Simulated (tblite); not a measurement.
# CH6BClSi (SMILES B[SiH](C)Cl): GFN1-xTB

Aim: the energy change on altering one bond length of CH6BClSi at GFN1-xTB, from 2 runs. 

The results are computed with tblite 0.8.0.

35 further runs of the same task are left out: 35 set aside as unsound or not needed.

### 1 The molecule

CH6BClSi: 10 atoms, total charge 0, spin state singlet. As SMILES, `B[SiH](C)Cl`. Geometry: relaxed at GFN2-xTB.

Bond lengths: B1–Si2 1.962 Å, Si2–C3 1.909 Å, Si2–Cl4 2.059 Å, B1–H5 1.169 Å, B1–H6 1.169 Å, Si2–H7 1.476 Å, C3–H8 1.087 Å, C3–H9 1.087 Å, C3–H10 1.086 Å. Some angles: B1–Si2–C3 115.6°, B1–Si2–Cl4 108.4°, C3–Si2–Cl4 105.4°, B1–Si2–H7 116.1°, C3–Si2–H7 105.8°, Cl4–Si2–H7 104.4°, Si2–B1–H5 121.2°, Si2–B1–H6 122.0°, Si2–C3–H8 111.3°, Si2–C3–H9 111.9°.

### 2 Energy and gradient at GFN1-xTB

molecule.xyz

```xyz
10

B     -0.982470     1.518660    -0.480130
Si     0.109660    -0.103380    -0.645490
C      0.719590    -0.857720     0.999130
Cl    -1.033190    -1.570820    -1.528630
H     -1.481120     2.011250    -1.415470
H     -1.171160     2.036210     0.550620
H      1.303680     0.002080    -1.507130
H     -0.110590    -1.073690     1.667450
H      1.259150    -1.787890     0.842020
H      1.386440    -0.174710     1.517640
```

job.py

```python
import json
import numpy as np
from ase.io import read
from tblite.ase import TBLite
from ase.units import kcal, mol as mol_
from ase.units import Debye

molecule = read("molecule.xyz")
start = molecule.get_positions()

molecule.calc = TBLite(method="GFN1-xTB", accuracy=0.1, spin_polarization=1.0, verbosity=0)
print(f"Energy: {molecule.get_potential_energy() / (kcal / mol_):.6f} kcal/mol")
print(f"Dipole: {np.linalg.norm(molecule.get_dipole_moment()) / Debye:.4f} D")
for a, q in zip(molecule, molecule.get_charges()):
    print(f"{a.symbol}{a.index + 1} {q:+.4f}")
print("Forces (eV/angstrom):")
for a, F in zip(molecule, molecule.get_forces()):
    print(f"{a.symbol:<2} {F[0]:11.6f} {F[1]:11.6f} {F[2]:11.6f}")
json.dump(dict(energy=molecule.get_potential_energy(), forces=molecule.get_forces().tolist(), dipole=molecule.get_dipole_moment().tolist(), charges=molecule.get_charges().tolist(),
               symbols=molecule.get_chemical_symbols(), start=start.tolist(), final=molecule.positions.tolist()), open("results.json", "w"))
```

The run is started by

```console
$ python job.py
```

The log of the run:

```text
Energy: -8078.683881 kcal/mol
Dipole: 2.0663 D
B1 +0.1601
Si2 +0.2226
C3 -0.2039
Cl4 -0.1207
H5 -0.0645
H6 -0.0672
H7 -0.0734
H8 +0.0486
H9 +0.0526
H10 +0.0458
Forces (eV/angstrom):
B     0.476156   -0.342461   -0.053562
Si    0.188594   -1.154020   -0.645160
C    -0.113427    0.334881   -0.390927
Cl    0.215270    0.435362    0.187191
H    -0.400906    0.433453   -0.360827
H    -0.332596    0.442191    0.444903
H    -0.265592    0.129920    0.178309
H    -0.115416   -0.098072    0.270402
H     0.150238   -0.230206    0.076126
H     0.197680    0.048952    0.293545
```

Run time: 1.4 s. Hardware: 1 thread of Intel Xeon at 2.50GHz (Skylake/Cascade Lake), shared host.

### 3 The distorted shape

start.xyz

```xyz
10
start geometry
B     -0.411033     2.252395    -0.038551
Si     0.681097     0.630355    -0.203911
C      1.291027    -0.123985     1.440709
Cl    -1.033190    -1.570820    -1.528630
H     -0.909683     2.744985    -0.973891
H     -0.599723     2.769945     0.992199
H      1.875117     0.735815    -1.065551
H      0.460847    -0.339955     2.109029
H      1.830587    -1.054155     1.283599
H      1.957877     0.559025     1.959219
```

script.py

```python
import json
import numpy as np
from tblite.interface import Calculator
from tblite.interface import symbols_to_numbers

symbols = list(map(str, np.loadtxt("start.xyz", skiprows=2, usecols=0, dtype=str, ndmin=1)))
numbers = np.array(symbols_to_numbers(symbols))
positions = np.loadtxt("start.xyz", skiprows=2, usecols=(1, 2, 3), ndmin=2) / 0.529177210903

calc = Calculator("GFN1-xTB", numbers, positions, charge=0, uhf=0)
calc.set("accuracy", 0.1)
calc.add("spin-polarization", 1.0)
sp = calc.singlepoint()

print(f"Total energy: {sp.get('energy'):.8f} Eh")
eps = np.atleast_2d(sp.get("orbital-energies")) * 27.211386
occ = np.atleast_2d(sp.get("orbital-occupations"))
filled = occ.sum(axis=0) if eps.shape[0] == 1 else occ[0]
homo = np.nonzero(filled > 0.5)[0].max()
print(f"HOMO {eps[0, homo]:.4f} eV")
if homo + 1 < eps.shape[1]:
    print(f"LUMO {eps[0, homo + 1]:.4f} eV, gap {eps[0, homo + 1] - eps[0, homo]:.4f} eV")
mu = sp.get("dipole") * 2.541746
print(f"|mu|: {np.linalg.norm(mu):.4f} D, components " + " ".join(f"{c:.4f}" for c in mu))
q = sp.get("charges")
g = sp.get("gradient")
print("atom     charge      dE/dx        dE/dy        dE/dz   (Eh/bohr)")
for i, s in enumerate(symbols):
    print(f"{s:<2}{i + 1:<3} {q[i]:9.4f} {g[i, 0]:12.7f} {g[i, 1]:12.7f} {g[i, 2]:12.7f}")
print(f"gradient norm {np.linalg.norm(g):.6f} Eh/bohr")
out = {k: np.asarray(sp.get(k)).tolist() for k in ("energy", "gradient", "charges", "dipole", "orbital-energies", "orbital-occupations")}
out.update(symbols=symbols, positions=(positions * 0.529177210903).tolist())
json.dump(out, open("results.json", "w"))
```

The run is started by

```console
$ python script.py
```

The log of the run:

```text
------------------------------------------------------------
  cycle        total energy    energy error   density error
------------------------------------------------------------
      1     -12.71691145899  -1.2824801E+01   3.5741524E-01
      2     -12.75945303584  -4.2541577E-02   2.0192889E-01
      3     -12.76103211918  -1.5790833E-03   4.6795498E-02
      4     -12.76250076869  -1.4686495E-03   7.4591473E-03
      5     -12.76252055969  -1.9790998E-05   2.7049091E-03
      6     -12.76252140882  -8.4913194E-07   8.0837516E-04
      7     -12.76252203091  -6.2209190E-07   7.2396793E-04
      8     -12.76252383016  -1.7992480E-06   4.7199536E-05
      9     -12.76252383190  -1.7351738E-09   7.5254474E-06
     10     -12.76252383137   5.3144156E-10   1.3498815E-05
     11     -12.76252383192  -5.5494986E-10   4.2498842E-06
     12     -12.76252383198  -6.0364158E-11   6.6354311E-07
------------------------------------------------------------

 total:                                   0.030 sec
Total energy: -12.76252383 Eh
HOMO -11.4669 eV
LUMO -10.2597 eV, gap 1.2072 eV
|mu|: 8.7047 D, components 4.0366 6.3271 4.4097
atom     charge      dE/dx        dE/dy        dE/dz   (Eh/bohr)
B 1      0.2081    0.0030291    0.0100435    0.0073777
Si2      0.4090    0.0063182    0.0335399    0.0116384
C 3     -0.1846    0.0091556    0.0021493    0.0142984
Cl4     -0.5349   -0.0296876   -0.0391275   -0.0234136
H 5     -0.0386    0.0058514   -0.0081095    0.0068790
H 6     -0.0445    0.0018581   -0.0062238   -0.0086216
H 7     -0.0308    0.0077983    0.0037413    0.0021490
H 8      0.0728    0.0024149    0.0022237   -0.0056864
H 9      0.0796   -0.0032192    0.0052000   -0.0019566
H 10     0.0638   -0.0035190   -0.0034370   -0.0026642
gradient norm 0.071952 Eh/bohr
```

Wall time 0.43 s (1 thread of Intel Xeon at 2.50GHz (Skylake/Cascade Lake), shared host).

### 4 Outcome

Level: GFN1-xTB.

```
                                                           quantity         value
                                          first shape: total energy  -12.87420 Eh
                                         first shape: dipole moment        2.07 D
                              first shape: largest force on an atom    1.336 eV/Å
                                      distorted shape: total energy  -12.76252 Eh
                                     distorted shape: dipole moment        8.70 D
                                       distorted shape: HOMO energy     -11.47 eV
                                       distorted shape: LUMO energy     -10.26 eV
                                     distorted shape: HOMO–LUMO gap       1.21 eV
                          distorted shape: largest force on an atom    2.798 eV/Å
energy change with the Si2–Cl4 bond stretched from 2.059 to 3.088 Å      3.039 eV
```

**Reading.** With the Si2–Cl4 bond stretched from 2.059 to 3.088 Å the energy rises by 3.04 eV (70 kcal/mol). The first shape isn't relaxed at this level, so the change isn't measured from a minimum. The largest force (first shape) is 1.34 eV/Å: the shape isn't a stationary point for this species at this level. Mulliken charges (distorted shape) run from -0.53 on Cl4 to +0.41 on Si2.
